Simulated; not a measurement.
What does this script print? It uses an electronic-structure code, Python API.

The script, `bde_ch7alosi.py`:
```python
"""Cost of removing each kind of hydrogen from CH7AlOSi, fragments frozen."""

import dft as az


def energy(molecule, charge=0, unpaired=0):
    calc = molecule.calculation().basis(gaussian="pcseg-2").functional("r2scan")
    if charge:
        calc = calc.charge(charge)
    if unpaired:
        calc = calc.spin("collinear", total=unpaired)
    report = calc.run(threads=1).report
    if report["published_state_doubts"]:
        print("  doubts:", report["published_state_doubts"])
    return report["free_energy_ev"]

GEOMETRY = """
C    -0.98080    1.27440   -0.08230
Si    0.51800    0.27870   -0.12700
O     1.41000    0.58960    1.27530
Al    0.00430   -1.99160   -0.21120
H    -1.62790    1.05190    0.78390
H    -0.75440    2.40910   -0.05730
H    -1.59790    1.12440   -1.00520
H     1.35380    0.64370   -1.32180
H     2.29110    0.10660    1.19270
H     0.40400   -2.90390   -1.41390
H    -0.95480   -2.63970    0.98730
"""

def without(molecule, index):
    rest = az.Crystal.molecule()
    for i, site in enumerate(molecule.cartesian_sites):
        if i != index:
            rest = rest.atom(site.symbol, site.position_ang)
    return rest

ch7alosi = az.Crystal.molecule()
for line in GEOMETRY.strip().splitlines():
    symbol, *xyz = line.split()
    ch7alosi = ch7alosi.atom(symbol, [float(v) for v in xyz])

whole = energy(ch7alosi, 0)
hydrogen = energy(az.Crystal.molecule().atom("H", (0, 0, 0)), 0, 1)
print(f"E(molecule) = {whole:.5f} eV, E(H) = {hydrogen:.5f} eV")
for index in [6, 7, 8]:
    radical = energy(without(ch7alosi, index), 0, 1)
    print(f"H{index}: homolysis {23.060548 * (radical + hydrogen - whole):.1f} kcal/mol")
    anion = energy(without(ch7alosi, index), -1)
    print(f"H{index}: loss of a proton {23.060548 * (anion - whole):.1f} kcal/mol")
```

`python bde_ch7alosi.py` gives:
```text
E(molecule) = -17671.88318 eV, E(H) = -13.60816 eV
H6: homolysis 110.9 kcal/mol
H6: loss of a proton 386.2 kcal/mol
H7: homolysis 87.6 kcal/mol
H7: loss of a proton 391.4 kcal/mol
H8: homolysis 108.4 kcal/mol
H8: loss of a proton 365.6 kcal/mol
```

What to keep in mind:
- Total energies depend on the basis set; only differences at equal settings carry meaning.
- The geometry is a force-field or estimated start, not a minimum of this method, and the basis set is short of its limit. All parts are taken at fixed geometry, without zero-point energy.
- Anions want diffuse functions, which this basis lacks.
- The whole script took 2.1 min on 1 thread of Arm Neoverse V2, on a shared host, peak memory 0.6 GiB.
